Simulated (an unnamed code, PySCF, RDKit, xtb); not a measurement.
# WO2F2: ranking a sample of isomers, part 2 of 2

A sample of isomers of WO2F2 is drawn. Aim: find which of them has the lowest free energy at 298.15 K, then its properties. The sample is small against all isomers, and the most stable one of this formula need not be in it. One structure proposed beforehand is put among the starts (marked given), to see whether the search confirms or beats it.

xtb, the unnamed code and PySCF; isolated molecules. The steps go on from the part before.

### 14 Frequencies after a tight-binding relaxation (GFN2-xTB)

start.xyz reads:

```xyz
5
c489
F     -1.243107    -0.426294    -1.577231
F      0.256029     1.938657    -0.147940
O     -0.838169    -0.319615     1.278935
O      1.319607    -0.741392    -0.286399
W     -0.131943     0.122534    -0.193399
```

Started as:

```
xtb start.xyz --gfn 2 --ohess tight
```

The program printed, shortened:

```text
* xtb version 6.7.1
[...]
          :  # basis functions                  26          :
[...]
          :  # electrons                        32          :
[...]
          :  Hamiltonian                  GFN2-xTB          :
[...]
          :  net charge                          0          :
          :  unpaired electrons                  0          :
[...]
   *** convergence criteria satisfied after 53 iterations ***
[...]
   *** GEOMETRY OPTIMIZATION CONVERGED AFTER 7 ITERATIONS ***
[...]
   *** convergence criteria satisfied after 3 iterations ***
[...]
         ::                     SUMMARY                     ::
         :::::::::::::::::::::::::::::::::::::::::::::::::::::
         :: total energy             -20.179439979225 Eh    ::
         :: gradient norm              0.000062386991 Eh/a0 ::
         :: HOMO-LUMO gap              3.734863077042 eV    ::
         ::.................................................::
         :: SCC energy               -20.232140399429 Eh    ::
         :: -> isotropic ES           -0.093553559725 Eh    ::
         :: -> anisotropic ES          0.003722743984 Eh    ::
         :: -> anisotropic XC          0.001248684508 Eh    ::
         :: -> dispersion             -0.002889109373 Eh    ::
         :: repulsion energy           0.052700420204 Eh    ::
         :: add. restraining           0.000000000000 Eh    ::
         :: total charge               0.000000000000 e     ::
         :::::::::::::::::::::::::::::::::::::::::::::::::::::
[...]
        16        2.0000           -0.4634789             -12.6119 (HOMO)
        17                         -0.3262251              -8.8770 (LUMO)
[...]
     #   Z          covCN         q      C6AA      α(0)
     1   9 F        0.759    -0.263    11.913     4.077
     2   9 F        0.759    -0.263    11.913     4.077
     3   8 O        0.830    -0.470    23.151     6.450
     4   8 O        0.830    -0.470    23.151     6.450
     5  74 W        3.179     1.467   348.756    41.189
[...]
          | TOTAL ENERGY              -20.179439979230 Eh   |
          | TOTAL ENTHALPY            -20.164075777239 Eh   |
          | TOTAL FREE ENERGY         -20.202174750504 Eh   |
          | GRADIENT NORM               0.000062503468 Eh/α |
[...]
```

### 15 Electronic excitations (TD-PBE0/def2-SVPD)

An in-house driver calls PySCF's response routines at TD-PBE0/def2-SVPD; it has no typed input.

The program printed:

```text
coarse grid: 29896 points
cycle   1  E = -416.3059403898  dE = -1.210e+01  |g| = 1.644e+00  |ddm| = 7.395e+00
cycle   2  E = -410.4207220677  dE =  5.885e+00  |g| = 5.433e+00  |ddm| = 4.923e+00
cycle   3  E = -416.7015038694  dE = -6.281e+00  |g| = 8.257e-01  |ddm| = 4.208e+00
cycle   4  E = -416.7929861003  dE = -9.148e-02  |g| = 4.216e-01  |ddm| = 7.945e-01
cycle   5  E = -416.8235651637  dE = -3.058e-02  |g| = 6.628e-02  |ddm| = 2.904e-01
cycle   6  E = -416.8245034249  dE = -9.383e-04  |g| = 1.726e-02  |ddm| = 7.149e-02
cycle   7  E = -416.8245631949  dE = -5.977e-05  |g| = 3.088e-03  |ddm| = 1.284e-02
cycle   8  E = -416.8245648393  dE = -1.644e-06  |g| = 8.655e-04  |ddm| = 2.194e-03
final grid: 61216 points
cycle   9  E = -416.8243683635  dE =  8.395e-07  |g| = 2.365e-03  |ddm| = 2.325e-03
cycle  10  E = -416.8243591170  dE =  9.246e-06  |g| = 7.230e-03  |ddm| = 6.391e-03
cycle  11  E = -416.8243694480  dE = -1.033e-05  |g| = 2.705e-04  |ddm| = 4.868e-03
cycle  12  E = -416.8243694596  dE = -1.164e-08  |g| = 5.950e-05  |ddm| = 1.891e-04
cycle  13  E = -416.8243694602  dE = -6.370e-10  |g| = 6.017e-06  |ddm| = 4.713e-05
converged SCF energy = -416.8243694602

Static polarisability (au): isotropic 41.137, principal 37.351 40.391 45.670

Singlet excitations
state   eV       nm        f      main configurations
  1   5.4457    227.7   0.00083   H->L+1 0.98
  2   5.4638    226.9   0.00741   H->L 0.94
  3   6.2463    198.5   0.00576   H-1->L 0.98
  4   6.5610    189.0   0.00000   H->L+2 0.69, H-3->L 0.16, H-2->L+1 0.12
  5   6.6962    185.2   0.00234   H-2->L 0.83, H-3->L+1 0.11
  6   6.7285    184.3   0.00000   H-3->L 0.41, H-2->L+1 0.30, H->L+2 0.29
  7   6.8455    181.1   0.00000   H-2->L+1 0.57, H-3->L 0.42
  8   6.8754    180.3   0.00291   H-1->L+1 0.68, H->L+3 0.15, H->L+4 0.10

Triplet excitations (Tamm-Dancoff, eV): 4.8202 5.0609 5.7444
```

The roots found:

```csv
excited state,energy (eV),strength
1,5.446,0.0008
2,5.464,0.0074
3,6.246,0.0058
4,6.561,0.0000
5,6.696,0.0023
6,6.729,0.0000
7,6.846,0.0000
8,6.875,0.0029
```

### 16 The cation at the same geometry (PBE0/def2-TZVPD)

input.yaml reads:

```yaml
crystal:
  periodic: [false, false, false]
  atoms:
    - symbol: F
      position_ang: [-1.243107, -0.426294, -1.577231]
    - symbol: F
      position_ang: [0.256029, 1.938657, -0.147940]
    - symbol: O
      position_ang: [-0.838169, -0.319615, 1.278935]
    - symbol: O
      position_ang: [1.319607, -0.741392, -0.286399]
    - symbol: W
      position_ang: [-0.131943, 0.122534, -0.193399]
basis:
  gaussian:
    orbitals: def2-TZVPD
total_charge: 1
magnetization:
  spin_polarized: true
  initial_magnetization: 1
hamiltonian:
  xc: pbe0
```

Started as:

```
dft run input.yaml --threads 2 --pin off --max-ram 5220MiB --events-out events.jsonl --progress --plain --runs-dir runs
```

The program printed:

```text
Warning: RAYON_NUM_THREADS=2 ignored (pool sized by the plan → 2); use --threads N
[... 2 set-up lines as earlier in the session ...]
  parameter a = 0.25
  parameter kappa = 0.804
  parameter beta = 0.06672455060314922
  exchange = (1 - a)*pbe_x(kappa = kappa, mu = beta*pi^2/3) + a*exact_x
  correlation = pbe_c(beta = beta)
1178 factors; their error is unknown
mean field evaluation 1: about -11322.6043 eV, gradient 8.0e1 eV
mean field evaluation 2: about -11187.6540 eV, gradient 2.2e2 eV
mean field evaluation 4: about -11340.6508 eV, gradient 1.9e1 eV
mean field evaluation 8: about -11341.9082 eV, gradient 2.1e-1 eV
mean field evaluation 16: about -11341.9564 eV, gradient 2.9e-3 eV
mean field evaluation 32: about -11341.9564 eV, gradient 1.3e-5 eV
mean field -11341.95638536 eV, -416.8092093077 hartree, gradient 1.3e-5 eV, S^2 0.803649; 2 other end points of the search recorded, 0 dependent functions left out
reference -11341.95642751 eV, -416.8092108569 hartree; 24, 23 occupied and 179, 180 virtual orbitals, 1178 factors
Total energy: -11341.95642751 eV, -416.8092108569 hartree
```

Run time: 6.3 s. Hardware: 2 threads of Intel Xeon 6975P-C (Granite Rapids), shared host; peak memory 0.61 GiB.

Difference from the parent: 12.04 eV.

### 17 The anion at the same geometry (PBE0/def2-TZVPD)

input.yaml reads:

```yaml
crystal:
  periodic: [false, false, false]
  atoms:
    - {symbol: F, position_ang: [-1.243107, -0.426294, -1.577231]}
    - {symbol: F, position_ang: [0.256029, 1.938657, -0.147940]}
    - {symbol: O, position_ang: [-0.838169, -0.319615, 1.278935]}
    - {symbol: O, position_ang: [1.319607, -0.741392, -0.286399]}
    - {symbol: W, position_ang: [-0.131943, 0.122534, -0.193399]}
basis:
  gaussian:
    orbitals: def2-TZVPD
total_charge: -1
magnetization:
  spin_polarized: true
  initial_magnetization: 1
hamiltonian:
  xc: {name: PBE0}
scf:
  lower_state_search: off
```

Started as:

```
dft run input.yaml --threads 2 --pin off --max-ram 5220MiB --events-out events.jsonl --progress --plain --runs-dir runs
```

The program printed, shortened:

```text
Warning: RAYON_NUM_THREADS=2 ignored (pool sized by the plan → 2); use --threads N
[... 2 set-up lines as earlier in the session ...]
[...]
1178 factors; their error is unknown
[...]
mean field -11354.42969739 eV, -417.2675950702 hartree, gradient 4.3e-6 eV, S^2 0.752749; 0 other end points of the search recorded, 0 dependent functions left out
reference -11354.42974699 eV, -417.2675968930 hartree; 25, 24 occupied and 178, 179 virtual orbitals, 1178 factors
Total energy: -11354.42974699 eV, -417.2675968930 hartree
Checks for a lower state left out: stability, starts, cluster_reference, orbital_swaps, neighbouring_geometries, increment
```

Wall time 3.6 s (2 threads of Intel Xeon 6975P-C (Granite Rapids), shared host); peak memory 0.56 GiB.

Parent less the species with the added electron: 0.44 eV.

### 18 The triplet at the same geometry (PBE0/def2-TZVPD)

Changes to input.yaml since step 17:

```diff
@@ -9,11 +9,4 @@
 basis:
-  gaussian:
-    orbitals: def2-TZVPD
-total_charge: -1
-magnetization:
-  spin_polarized: true
-  initial_magnetization: 1
-hamiltonian:
-  xc: {name: PBE0}
-scf:
-  lower_state_search: off
+  gaussian: {orbitals: def2-TZVPD}
+magnetization: {spin_polarized: true, initial_magnetization: 2}
+hamiltonian: {xc: pbe0}
```

Started as:

```
dft run input.yaml --threads 2 --pin off --max-ram 5220MiB --events-out events.jsonl --progress --plain --runs-dir runs
```

The program printed, shortened:

```text
Warning: RAYON_NUM_THREADS=2 ignored (pool sized by the plan → 2); use --threads N
[... 7 set-up lines as earlier in the session ...]
1178 factors; their error is unknown
mean field evaluation 1: about -11340.4978 eV, gradient 5.4e1 eV
mean field evaluation 2: about -11294.8734 eV, gradient 1.3e2 eV
mean field evaluation 4: about -11349.0239 eV, gradient 8.9e0 eV
mean field evaluation 8: about -11349.2724 eV, gradient 1.2e-1 eV
mean field evaluation 16: about -11349.3219 eV, gradient 1.3e-3 eV
mean field evaluation 32: about -11348.4893 eV, gradient 6.9e0 eV
mean field -11349.32185755 eV, -417.0798854185 hartree, gradient 9.0e-6 eV, S^2 2.021118; 3 other end points of the search recorded, 0 dependent functions left out
reference -11349.32190854 eV, -417.0798872922 hartree; 25, 23 occupied and 178, 180 virtual orbitals, 1178 factors
Total energy: -11349.32190854 eV, -417.0798872922 hartree
```

It took 13 s on 2 threads of Intel Xeon 6975P-C (Granite Rapids), shared host; peak memory 0.85 GiB.

It lies 4.67 eV above the singlet.

### 19 Stability of the closed-shell solution (PBE0/def2-SVP)

calc.py reads:

```python
# [O]=[W](=[O])([F])[F]
from pyscf import gto, dft

mol = gto.M(
    atom='''
F       -1.243107      -0.426294      -1.577231
F        0.256029       1.938657      -0.147940
O       -0.838169      -0.319615       1.278935
O        1.319607      -0.741392      -0.286399
W       -0.131943       0.122534      -0.193399
''',
    basis='def2-svp',
    verbose=3,
    max_memory=3720,
    ecp={'W': 'def2-svp'},
)

mf = dft.RKS(mol)
mf.xc = 'pbe0'
mf = mf.density_fit(auxbasis='def2-universal-jkfit')
mf.max_cycle = 100
mf.grids.level = 3
mf.kernel()
if not mf.converged:
    mf = mf.newton().run(mf.mo_coeff, mf.mo_occ)

energy = mf.e_tot
print('E(%s) = %.9f' % ('PBE0', energy))
mo_i, mo_e, stable_i, stable_e = mf.stability(internal=True, external=True, return_status=True)
print('stable: internal', stable_i, 'external', stable_e)
```

Started as:

```
OMP_NUM_THREADS=2 python calc.py
```

The program printed:

```text
converged SCF energy = -416.796573252435
E(PBE0) = -416.796573252
<class 'pyscf.df.df_jk.DFRKS'> wavefunction is stable in the internal stability analysis
<class 'pyscf.df.df_jk.DFRKS'> wavefunction is stable in the real -> complex stability analysis
<class 'pyscf.df.df_jk.DFRKS'> wavefunction is stable in the RHF/RKS -> UHF/UKS stability analysis
stable: internal True external True
```

### 20 Summary of results

This closing draws on all 2 parts.

| quantity | value |
| --- | --- |
| lowest structure found | [O]=[W](=[O])([F])[F], singlet, C2v |
| next finalist | [O]=[W](=[O])([F])[F], triplet, 82.4 kcal/mol higher in G |
| share at equilibrium, among the finalists | 100.0 % |
| funnel | 8 starts, 3 minima at GFN2-xTB, 3 screening runs, 3 relaxed, 3 ranked |
| harmonic wavenumbers, lowest and highest (PBE0-D4/def2-SVP) | 177 and 1080 cm⁻¹ |
| rotational constants, same geometry | 0.131, 0.1108, 0.1026 cm⁻¹ |
| dipole moment (PBE0/def2-TZVPD) | 1.74 D |
| HOMO energy (PBE0/def2-TZVPD) | -9.84 eV |
| LUMO energy (PBE0/def2-TZVPD) | -2.64 eV |
| HOMO–LUMO gap (PBE0/def2-TZVPD) | 7.21 eV |
| lowest excitation (TD-PBE0/def2-SVPD) | 5.45 eV (f = 0.001) |
| lowest triplet excitation, same level, Tamm-Dancoff | 4.82 eV |
| vertical ionisation energy | 12.04 eV |
| vertical electron affinity | 0.44 eV |
| vertical triplet less singlet | +4.67 eV |

The lowest structure found is `[O]=[W](=[O])([F])[F]`. Spin-orbit coupling, which matters for elements this heavy, is left out. The structure proposed beforehand is the winner. The search is not exhaustive (a finite list of starts, one conformer a finalist), so a lower isomer can't be ruled out. Only 1 drawn pattern was tried, so whole families of isomers are missing, and the result ranks this sample alone. The lowest isomer need not be the one that is made and kept in a bottle, which depends on barriers.
